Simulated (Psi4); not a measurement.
**UMP2/6-31G(d) (spherical functions) run of SiH3O4 (SMILES [O][Si](O)(O)O)**

Aim: the vertical ionisation energy of SiH3O4 at UMP2/6-31G* (spherical functions), from 2 runs. 

The calculation is run with Psi4 1.11.

7 further runs of the same task are left out: 5 that didn't finish, 2 set aside as unsound or not needed.

## Step 1: The system as given

The species is SiH3O4 (8 atoms), meant as a doublet with charge 0. As SMILES, `[O][Si](O)(O)O`. The shape is that of a PBE0-D4/def2-TZVP optimisation. This is one conformer, not always the lowest.

Bond lengths: O1–Si2 1.656 Å, Si2–O3 1.631 Å, Si2–O4 1.622 Å, Si2–O5 1.624 Å, O3–H6 0.959 Å, O4–H7 0.959 Å, O5–H8 0.958 Å. Angles: O1–Si2–O3 102.2°, O1–Si2–O4 107.0°, O1–Si2–O5 116.5°, O3–Si2–O4 116.6°, O3–Si2–O5 108.2°, O4–Si2–O5 106.6°, Si2–O3–H6 117.6°, Si2–O4–H7 116.9°, Si2–O5–H8 118.2°.

## Step 2: The energy at UMP2/6-31G(d) (spherical functions)

run.py

```python
import numpy as np
from ase.calculators.psi4 import Psi4
from ase import Atoms

a = Atoms(['O', 'Si', 'O', 'O', 'O', 'H', 'H', 'H'], positions=[
    [-1.417600, 0.247800, 1.193000],
    [-0.195800, 0.058700, 0.091000],
    [1.117100, -0.067300, 1.049800],
    [-0.249900, 1.339100, -0.902700],
    [-0.266300, -1.263500, -0.849700],
    [1.271400, 0.633000, 1.686700],
    [-0.094000, 1.173100, -1.833800],
    [-0.165000, -2.120800, -0.434300],
])
calc = Psi4(atoms=a, method='mp2', basis='6-31G*', memory='2200MB', num_threads=1, charge=0, multiplicity=2, label='psi4-calc', reference='uhf')
calc.psi4.set_options({'puream': True, 'e_convergence': 1e-09, 'd_convergence': 1e-08, 'scf_type': 'pk', 'num_frozen_docc': 9, 'mp2_type': 'conv', 'maxiter': 100})
a.calc = calc

print(f'energy: {a.get_potential_energy():.6f} eV')
```

On the command line:

```
$ python run.py
```

psi4-calc.dat:

```text
[...]
  Running in c1 symmetry.
[...]
  Nuclear repulsion =  257.364163159559894
[...]
  Multiplicity = 2
[...]
  Nalpha       = 25
  Nbeta        = 24
[...]
    Number of basis functions: 80
[...]
   @UHF iter   1:  -590.02219877330788   -1.26041e+00   8.10678e-03 DIIS/ADIIS
[...]
   @UHF iter  27:  -590.24746502212599   -5.58202e-11   7.90322e-09 DIIS
[...]
   @S^2 Observed:                7.553066178E-01
[...]
    Orbital Energies [Eh]
    ---------------------
    Alpha Occupied:
       1A    -68.855309     2A    -20.627273     3A    -20.577948
       4A    -20.576776     5A    -20.575488     6A     -6.201251
       7A     -4.309631     8A     -4.309434     9A     -4.309016
      10A     -1.399645    11A     -1.357234    12A     -1.350543
      13A     -1.346082    14A     -0.791089    15A     -0.732178
      16A     -0.726842    17A     -0.666013    18A     -0.638044
      19A     -0.592878    20A     -0.575164    21A     -0.564667
      22A     -0.553753    23A     -0.541730    24A     -0.522574
      25A     -0.512344
    Alpha Virtual:
[...]
  @UHF Final Energy:  -590.24746502212599
   => Energetics <=
    Nuclear Repulsion Energy =            257.3641631595598938
    One-Electron Energy =               -1329.7522794847529894
    Two-Electron Energy =                 482.1406513030671022
    Total Energy =                       -590.2474650221259935
  UHF NO Occupations:
  HONO-2 :   23  A 1.9994899
  HONO-1 :   24  A 1.9984351
[...]
 Multipole Moments:
 ------------------------------------------------------------------------------------
     Multipole            Electronic (a.u.)      Nuclear  (a.u.)        Total (a.u.)
 ------------------------------------------------------------------------------------
 L = 1.  Multiply by 2.5417464519 to convert [e a0] to [Debye]
 Dipole X            :         -0.9839636            1.4672624            0.4832988
 Dipole Y            :          0.1822182           -0.4553827           -0.2731644
 Dipole Z            :          0.6772417           -0.8352359           -0.1579943
 Magnitude           :                                                    0.5771990
[...]
	SCS-MP2 Total Energy (a.u.)        :  -590.96352513910949
	SOS-MP2 Total Energy (a.u.)        :  -590.89660967498151
	SCSN-MP2 Total Energy (a.u.)       :  -590.60077867272162
[...]
	SOS-PI-MP2 Total Energy (a.u.)     :  -591.00480045045742
[...]
	MP2 Total Energy (a.u.)            :  -590.98916529188955
[...]
```

On the terminal:

```text
energy: -16081.634313 eV
```

Wall time 4.8 s (1 thread of Intel Xeon 6975P-C (Granite Rapids), shared host); peak memory 0.37 GiB.

## Step 3: The singlet cation

job.json

```json
{
 "schema_name": "qcschema_input",
 "schema_version": 1,
 "molecule": {
  "schema_name": "qcschema_molecule",
  "schema_version": 2,
  "symbols": ["O", "Si", "O", "O", "O", "H", "H", "H"],
  "geometry": [-2.67887575, 0.46827413, 2.25444327, -0.37000838, 0.11092692, 0.17196508, 2.11101305, -0.12717857, 1.98383449, -0.47224256, 2.53053225, -1.70585577, -0.50323407, -2.38766896, -1.60570029, 2.40259779, 1.19619664, 3.18740105, -0.17763426, 2.21683772, -3.46537977, -0.31180481, -4.00773117, -0.82070806],
  "molecular_charge": 1,
  "molecular_multiplicity": 1,
  "fix_symmetry": "c1",
  "fix_com": true,
  "fix_orientation": true
 },
 "driver": "energy",
 "model": {
  "method": "mp2",
  "basis": "6-31G*"
 },
 "keywords": {
  "puream": true,
  "e_convergence": 1e-09,
  "d_convergence": 1e-08,
  "scf_type": "pk",
  "num_frozen_docc": 9,
  "mp2_type": "conv"
 }
}
```

On the command line:

```
$ psi4 --qcschema job.json -n 1 --memory 2200MB
```

stdout:

```text
[...]
  Running in c1 symmetry.
[...]
  Nuclear repulsion =  257.364163324537003
[...]
  Multiplicity = 1
[...]
  Nalpha       = 24
  Nbeta        = 24
[...]
    Number of basis functions: 80
[...]
   @RHF iter   1:  -589.55177554761008   -7.89985e-01   7.58760e-03 ADIIS/DIIS
[...]
   @RHF iter  24:  -589.73156742617664   -4.32010e-12   2.95918e-09 DIIS
[...]
    Orbital Energies [Eh]
    ---------------------
    Doubly Occupied:
       1A    -69.120155     2A    -21.121370     3A    -20.854255
       4A    -20.797611     5A    -20.786502     6A     -6.467203
       7A     -4.577034     8A     -4.574336     9A     -4.573710
      10A     -1.721009    11A     -1.617856    12A     -1.578799
      13A     -1.556105    14A     -1.078807    15A     -1.000834
      16A     -0.993498    17A     -0.949200    18A     -0.927875
      19A     -0.832394    20A     -0.790749    21A     -0.773909
      22A     -0.766646    23A     -0.750191    24A     -0.725880
[...]
  @RHF Final Energy:  -589.73156742617664
   => Energetics <=
    Nuclear Repulsion Energy =            257.3641633245370031
    One-Electron Energy =               -1316.3196081292576309
    Two-Electron Energy =                 469.2238773785439889
    Total Energy =                       -589.7315674261766389
[...]
 Multipole Moments:
 ------------------------------------------------------------------------------------
     Multipole            Electronic (a.u.)      Nuclear  (a.u.)        Total (a.u.)
 ------------------------------------------------------------------------------------
 L = 1.  Multiply by 2.5417464519 to convert [e a0] to [Debye]
 Dipole X            :         14.7889835          -15.6136732           -0.8246897
 Dipole Y            :         -4.7374917            4.8299509            0.0924592
 Dipole Z            :         -7.4254215            8.7225979            1.2971764
 Magnitude           :                                                    1.5399118
[...]
	SCS-MP2 Total Energy (a.u.)        :  -590.46257699337934
	SOS-MP2 Total Energy (a.u.)        :  -590.39621263757476
	SCSN-MP2 Total Energy (a.u.)       :  -590.08197122482522
[...]
	SOS-PI-MP2 Total Energy (a.u.)     :  -590.50698683947451
[...]
	MP2 Total Energy (a.u.)            :  -590.48453150308899
[...]
```

The result, in JSON:

```text
{
 "driver": "energy",
 "model": {
  "method": "mp2",
  "basis": "6-31G*"
 },
 "success": true,
 "return_result": -590.484531503089,
 "properties": {
  "calcinfo_nbasis": 80,
  "calcinfo_nmo": 80,
  "calcinfo_nalpha": 24,
  "calcinfo_nbeta": 24,
  "calcinfo_natom": 8,
  "nuclear_repulsion_energy": 257.364163324537,
  "return_energy": -590.484531503089,
  "scf_one_electron_energy": -1316.3196081292576,
  "scf_two_electron_energy": 469.223877378544,
  "scf_dipole_moment": [-0.8246897049889643, 0.09245919892270837, 1.2971764150618554],
  "scf_total_energy": -589.7315674261766,
  "scf_iterations": 24,
  "mp2_same_spin_correlation_energy": -0.1990930674139048,
  "mp2_opposite_spin_correlation_energy": -0.5538710094984799,
  "mp2_singles_energy": 0.0,
  "mp2_doubles_energy": -0.7529640769123848,
  "mp2_correlation_energy": -0.7529640769123489,
  "mp2_total_energy": -590.484531503089
 }
}
```

Wall time 3.9 s (1 thread of Intel Xeon 6975P-C (Granite Rapids), shared host); peak memory 0.36 GiB.

## Step 4: Summary of results

Level: UMP2/6-31G* (spherical functions), 9 core orbitals frozen.

| quantity | value |
| --- | --- |
| doublet SiH3O4: total energy | -590.98917 Eh |
| doublet SiH3O4: HOMO energy (Hartree–Fock orbitals) (highest over α and β) | -13.50 eV |
| doublet SiH3O4: LUMO energy (Hartree–Fock orbitals) (lowest over α and β) | 2.03 eV |
| doublet SiH3O4: correlation energy (9 core orbitals frozen) | -741.7 mEh |
| doublet SiH3O4: ⟨S²⟩ of the reference determinant | 0.755 |
| singlet cation: total energy | -590.48453 Eh |
| singlet cation: HOMO energy (Hartree–Fock orbitals) | -19.75 eV |
| singlet cation: LUMO energy (Hartree–Fock orbitals) | -11.25 eV |
| singlet cation: HOMO–LUMO gap (Hartree–Fock orbitals) | 8.50 eV |
| singlet cation: correlation energy (9 core orbitals frozen) | -753.0 mEh |
| vertical ionisation energy (to the singlet cation) | 13.732 eV |

What this shows: The vertical ionisation energy comes to 13.73 eV (317 kcal/mol). Only the singlet of the ionised species was computed; a triplet could lie lower.
